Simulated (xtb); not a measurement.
**CH4F2OSi (SMILES FC(F)O[SiH3]): GFN2-xTB**

We compute ionisation and attachment energies of CH4F2OSi. 

The results are computed with xtb 6.7.1.

7 further runs of the same task are left out: 7 set aside as unsound or not needed.

### 1 The structure to begin with

The species is CH4F2OSi (9 atoms), meant as a singlet with charge 0. SMILES: `FC(F)O[SiH3]`. The shape was relaxed beforehand at GFN2-xTB. This is one conformer, not always the lowest.

Bond lengths: F1–C2 1.359 Å, C2–F3 1.359 Å, C2–O4 1.315 Å, O4–Si5 1.666 Å, C2–H6 1.103 Å, Si5–H7 1.453 Å, Si5–H8 1.460 Å, Si5–H9 1.460 Å. Some angles: F1–C2–F3 104.4°, F1–C2–O4 112.4°, F3–C2–O4 112.4°, C2–O4–Si5 126.8°, F1–C2–H6 107.7°, F3–C2–H6 107.7°, O4–C2–H6 112.0°, O4–Si5–H7 96.4°, O4–Si5–H8 109.0°, O4–Si5–H9 109.0°.

### 2 Charged excitations at GFN2-xTB

Input file detailed.inp:

```
$chrg 0
$spin 0
$end
```

Input file coord:

```
$coord
      3.165914868369     -0.078083483470     -1.844410492157  f
      2.359530936469     -0.501703388827      0.556996775233  c
      2.704576029564      1.746220322722      1.750283233890  f
     -0.004346370087     -1.264340160942      0.640541567203  o
     -2.523521369564      0.270363116650     -0.460620742878  si
      3.655637393566     -1.883168774973      1.424437758220  h
     -4.377304903299     -1.620553535434      0.263900253304  h
     -2.233448409434      0.642299012499     -3.179067362197  h
     -2.747057072846      2.689023583559      0.847939009381  h
$end
```

Launch:

```
$ xtb coord --acc 1 --input detailed.inp --gfn 2 --vipea | tee xtb.out
```

Log:

```text
* xtb version 6.7.1
   ID    Z sym.   atoms
    1    9 f      1, 3
    2    6 c      2
    3    8 o      4
    4   14 si     5
    5    1 h      6-9

           -------------------------------------------------
          |                Calculation Setup                |
           -------------------------------------------------

          program call               : xtb coord --acc 1 --input detailed.inp --gfn 2 --vipea
          coordinate file            : coord
          omp threads                :                     1

           -------------------------------------------------
          |                 G F N 2 - x T B                 |
           -------------------------------------------------

      * Hamiltonian:
        H0-scaling (s, p, d)           1.850000    2.230000    2.230000
        zeta-weighting                 0.500000
      * Dispersion:
        s8                             2.700000
        a1                             0.520000
        a2                             5.000000
        s9                             5.000000
      * Repulsion:
        kExp                           1.500000    1.000000
        rExp                           1.000000
      * Coulomb:
        alpha                          2.000000
        third order                    shell-resolved
        anisotropic                    true
        a3                             3.000000
        a5                             4.000000
        cn-shift                       1.200000
        cn-exp                         4.000000
        max-rad                        5.000000

          ...................................................
          :                      SETUP                      :
          :.................................................:
          :  # basis functions                  30          :
          :  # atomic orbitals                  29          :
          :  # shells                           15          :
          :  # electrons                        32          :
          :  max. iterations                   250          :
          :  Hamiltonian                  GFN2-xTB          :
          :  restarted?                      false          :
          :  GBSA solvation                  false          :
          :  PC potential                    false          :
          :  electronic temp.          300.0000000     K    :
          :  accuracy                    1.0000000          :
          :  -> integral cutoff          0.2500000E+02      :
          :  -> integral neglect         0.1000000E-07      :
          :  -> SCF convergence          0.1000000E-05 Eh   :
          :  -> wf. convergence          0.1000000E-03 e    :
          :  Broyden damping             0.4000000          :
          :  net charge                          0          :
          :  unpaired electrons                  0          :
          ...................................................

 iter      E             dE          RMSdq      gap      omega  full diag
   1    -19.5023551 -0.195024E+02  0.833E+00    7.21       0.0  T
   2    -19.5959129 -0.935577E-01  0.505E+00    6.32       1.0  T
   3    -19.5992332 -0.332032E-02  0.261E+00    6.36       1.0  T
   4    -19.5996554 -0.422236E-03  0.897E-01    6.42       1.0  T
   5    -19.5998566 -0.201170E-03  0.195E-01    6.52       1.0  T
   6    -19.5999675 -0.110889E-03  0.889E-02    6.47       1.0  T
   7    -19.5999673  0.222028E-06  0.666E-02    6.49       1.0  T
   8    -19.5999795 -0.122179E-04  0.203E-02    6.48       1.6  T
   9    -19.5999804 -0.972129E-06  0.544E-03    6.48       6.1  T
  10    -19.5999805 -0.727679E-07  0.978E-04    6.48      34.1  T
  11    -19.5999805  0.132713E-08  0.971E-04    6.48      34.3  T

   *** convergence criteria satisfied after 11 iterations ***

         #    Occupation            Energy/Eh            Energy/eV
      -------------------------------------------------------------
         1        2.0000           -0.8596127             -23.3913
       ...           ...                  ...                  ...
        10        2.0000           -0.5301227             -14.4254
        11        2.0000           -0.5199049             -14.1473
        12        2.0000           -0.5146823             -14.0052
        13        2.0000           -0.5120728             -13.9342
        14        2.0000           -0.4825870             -13.1319
        15        2.0000           -0.4459419             -12.1347
        16        2.0000           -0.4429788             -12.0541 (HOMO)
        17                         -0.2047773              -5.5723 (LUMO)
        18                         -0.1938752              -5.2756
        19                         -0.1898299              -5.1655
        20                         -0.0644138              -1.7528
        21                         -0.0635176              -1.7284
       ...                                ...                  ...
        29                          0.7137463              19.4220
      -------------------------------------------------------------
                  HL-Gap            0.2382015 Eh            6.4818 eV
             Fermi-level           -0.3238781 Eh           -8.8132 eV

 SCC (total)                   0 d,  0 h,  0 min,  0.008 sec
 SCC setup                      ...        0 min,  0.000 sec (  1.044%)
 Dispersion                     ...        0 min,  0.000 sec (  0.423%)
 classical contributions        ...        0 min,  0.000 sec (  0.176%)
 integral evaluation            ...        0 min,  0.001 sec ( 14.073%)
 iterations                     ...        0 min,  0.004 sec ( 49.917%)
 molecular gradient             ...        0 min,  0.003 sec ( 32.363%)
 printout                       ...        0 min,  0.000 sec (  1.859%)

         :::::::::::::::::::::::::::::::::::::::::::::::::::::
         ::                     SUMMARY                     ::
         :::::::::::::::::::::::::::::::::::::::::::::::::::::
         :: total energy             -19.512400180465 Eh    ::
         :: gradient norm              0.000051101246 Eh/a0 ::
         :: HOMO-LUMO gap              6.481792506382 eV    ::
         ::.................................................::
         :: SCC energy               -19.599978469371 Eh    ::
         :: -> isotropic ES            0.064928697326 Eh    ::
         :: -> anisotropic ES         -0.003243980835 Eh    ::
         :: -> anisotropic XC         -0.015828480235 Eh    ::
         :: -> dispersion             -0.004440603596 Eh    ::
         :: repulsion energy           0.087578288906 Eh    ::
         :: add. restraining           0.000000000000 Eh    ::
         :: total charge               0.000000000000 e     ::
         :::::::::::::::::::::::::::::::::::::::::::::::::::::

           -------------------------------------------------
          |        vertical delta SCC IP calculation        |
           -------------------------------------------------

 iter      E             dE          RMSdq      gap      omega  full diag
   1    -19.0150174 -0.190150E+02  0.323E+00    6.48       0.0  T
   2    -19.0206435 -0.562612E-02  0.266E+00    5.98       1.0  T
   3    -19.0335859 -0.129424E-01  0.173E+00    6.16       1.0  T
   4    -18.9251122  0.108474E+00  0.264E+00    5.47       1.0  T
   5    -19.0342828 -0.109171E+00  0.944E-01    6.18       1.0  T
   6    -19.0362380 -0.195519E-02  0.542E-01    6.15       1.0  T
   7    -19.0383447 -0.210668E-02  0.755E-01    6.12       1.0  T
   8    -19.0387998 -0.455103E-03  0.480E-01    6.13       1.0  T
   9    -19.0387974  0.236618E-05  0.161E-01    6.13       1.0  T
  10    -19.0388378 -0.404409E-04  0.126E-01    6.13       1.0  T
  11    -19.0389853 -0.147463E-03  0.407E-02    6.13       1.0  T
  12    -19.0389762  0.909650E-05  0.575E-02    6.13       1.0  T
  13    -19.0389930 -0.167820E-04  0.205E-02    6.13       1.6  T
  14    -19.0389974 -0.437512E-05  0.190E-03    6.13      17.5  T
  15    -19.0389973  0.453784E-07  0.278E-03    6.13      12.0  T
  16    -19.0389974 -0.537943E-07  0.206E-04    6.13     162.0  T
  17    -19.0389974  0.881037E-10  0.150E-04    6.13     222.8  T
     SCC iter.                  ...        0 min,  0.006 sec
     gradient                   ...        0 min,  0.003 sec
------------------------------------------------------------------------
empirical IP shift (eV):    4.8455
delta SCC IP (eV):   10.4196
------------------------------------------------------------------------
           -------------------------------------------------
          |        vertical delta SCC EA calculation        |
           -------------------------------------------------

 iter      E             dE          RMSdq      gap      omega  full diag
   1    -19.5354430 -0.195354E+02  0.694E+00    0.29       0.0  T
   2    -19.6621704 -0.126727E+00  0.462E+00    0.52       1.0  T
   3    -19.6676520 -0.548161E-02  0.253E+00    0.68       1.0  T
   4    -19.6685567 -0.904663E-03  0.760E-01    0.89       1.0  T
   5    -19.6687303 -0.173621E-03  0.373E-01    0.93       1.0  T
   6    -19.6687629 -0.325632E-04  0.270E-01    0.93       1.0  T
   7    -19.6687887 -0.258871E-04  0.644E-02    0.94       1.0  T
   8    -19.6687893 -0.525603E-06  0.598E-02    0.94       1.0  T
   9    -19.6687907 -0.140427E-05  0.945E-03    0.95       3.5  T
  10    -19.6687907 -0.375310E-08  0.531E-03    0.95       6.3  T
  11    -19.6687907 -0.972154E-08  0.571E-04    0.95      58.3  T
  12    -19.6687907 -0.684857E-10  0.391E-04    0.95      85.2  T
     SCC iter.                  ...        0 min,  0.004 sec
     gradient                   ...        0 min,  0.003 sec
------------------------------------------------------------------------
empirical EA shift (eV):    4.8455
delta SCC EA (eV):   -2.9731
------------------------------------------------------------------------
           -------------------------------------------------
          |                Property Printout                |
           -------------------------------------------------

    * Orbital Energies and Occupations

         #    Occupation            Energy/Eh            Energy/eV
      -------------------------------------------------------------
         1        2.0000           -0.6890431             -18.7498
       ...           ...                  ...                  ...
         5        2.0000           -0.4516136             -12.2890
         6        2.0000           -0.4420158             -12.0279
         7        2.0000           -0.4328565             -11.7786
         8        2.0000           -0.3809270             -10.3656
         9        2.0000           -0.3620781              -9.8526
        10        2.0000           -0.3528260              -9.6009
        11        2.0000           -0.3465069              -9.4289
        12        2.0000           -0.3264998              -8.8845
        13        2.0000           -0.2889065              -7.8615
        14        2.0000           -0.2654125              -7.2222
        15        2.0000           -0.1968594              -5.3568
        16        2.0000           -0.1936808              -5.2703
        17        1.0000            0.0653977               1.7796 (HOMO)
        18                          0.1001363               2.7248 (LUMO)
        19                          0.1025170               2.7896
        20                          0.1968999               5.3579
        21                          0.2165834               5.8935
        22                          0.2697658               7.3407
        23                          0.2882579               7.8439
        24                          0.2934717               7.9858
        25                          0.4169708              11.3464
        26                          0.6984862              19.0068
        27                          0.9064523              24.6658
        28                          0.9227890              25.1104
        29                          0.9834561              26.7612
      -------------------------------------------------------------
                  HL-Gap            0.0347386 Eh            0.9453 eV
             Fermi-level            0.0092941 Eh            0.2529 eV

     #   Z          covCN         q      C6AA      α(0)
     1   9 f        0.787    -0.276    12.046     4.100
     2   6 c        3.436     0.474    15.954     6.077
     3   9 f        0.787    -0.276    12.046     4.100
     4   8 o        1.624    -0.455    21.972     6.327
     5  14 si       3.620     0.238   104.602    19.628
     6   1 h        0.923    -0.037     3.778     3.040
     7   1 h        0.921    -0.222    12.599     5.551
     8   1 h        0.919    -0.223    12.745     5.583
     9   1 h        0.919    -0.223    12.742     5.583

 Mol. C6AA /au·bohr⁶  :       1438.435774
 Mol. C8AA /au·bohr⁸  :      39393.874101
 Mol. α(0) /au        :         59.988055

Wiberg/Mayer (AO) data.
largest (>0.10) Wiberg bond orders for each atom

 ---------------------------------------------------------------------------
     #   Z sym  total        # sym  WBO       # sym  WBO       # sym  WBO
 ---------------------------------------------------------------------------
     1   9 f    1.004 --     2 c    0.891
     2   6 c    3.878 --     4 o    1.158     6 h    0.933     3 f    0.891
                             1 f    0.891
     3   9 f    1.004 --     2 c    0.891
     4   8 o    2.067 --     2 c    1.158     5 si   0.695
     5  14 si   3.279 --     9 h    0.856     8 h    0.856     7 h    0.850
                             4 o    0.695
     6   1 h    0.999 --     2 c    0.933
     7   1 h    0.951 --     5 si   0.850
     8   1 h    0.950 --     5 si   0.856
     9   1 h    0.950 --     5 si   0.856
 ---------------------------------------------------------------------------

Topologies differ in total number of bonds
Writing topology from bond orders to xtbtopo.mol

molecular dipole:
                 x           y           z       tot (Debye)
 q only:        0.849      -0.373       0.298
   full:        2.247      -0.976       0.783       6.537
molecular quadrupole (traceless):
                xx          xy          yy          xz          yz          zz
 q only:       -4.097      -1.966       2.368       0.308      -0.803       1.729
  q+dip:       -9.953      -0.520       5.645      -1.531      -0.870       4.308
   full:       -9.682      -0.195       5.215      -1.715      -0.395       4.468

           -------------------------------------------------
          | TOTAL ENERGY              -19.581210349731 Eh   |
          | GRADIENT NORM               0.141051228404 Eh/α |
          | HOMO-LUMO GAP               0.945286276608 eV   |
           -------------------------------------------------

------------------------------------------------------------------------
------------------------------------------------------------------------
 total:
 * wall-time:     0 d,  0 h,  0 min,  0.041 sec
 *  cpu-time:     0 d,  0 h,  0 min,  0.041 sec
 * ratio c/w:     1.000 speedup
 SCF:
 * wall-time:     0 d,  0 h,  0 min,  0.028 sec
 *  cpu-time:     0 d,  0 h,  0 min,  0.028 sec
 * ratio c/w:     1.000 speedup
```

Standard error:

```text
normal termination of xtb
```

It took 0.076 s on 1 thread of Intel Xeon at 2.70GHz, shared host.

### 3 What came out

At GFN2-xTB:

| quantity | value |
| --- | --- |
| total energy | -19.51240 Eh |
| dispersion energy | -11.66 kJ/mol |
| vertical ionisation energy (program's own) | 10.42 eV |
| vertical electron affinity (program's own) | -2.97 eV |
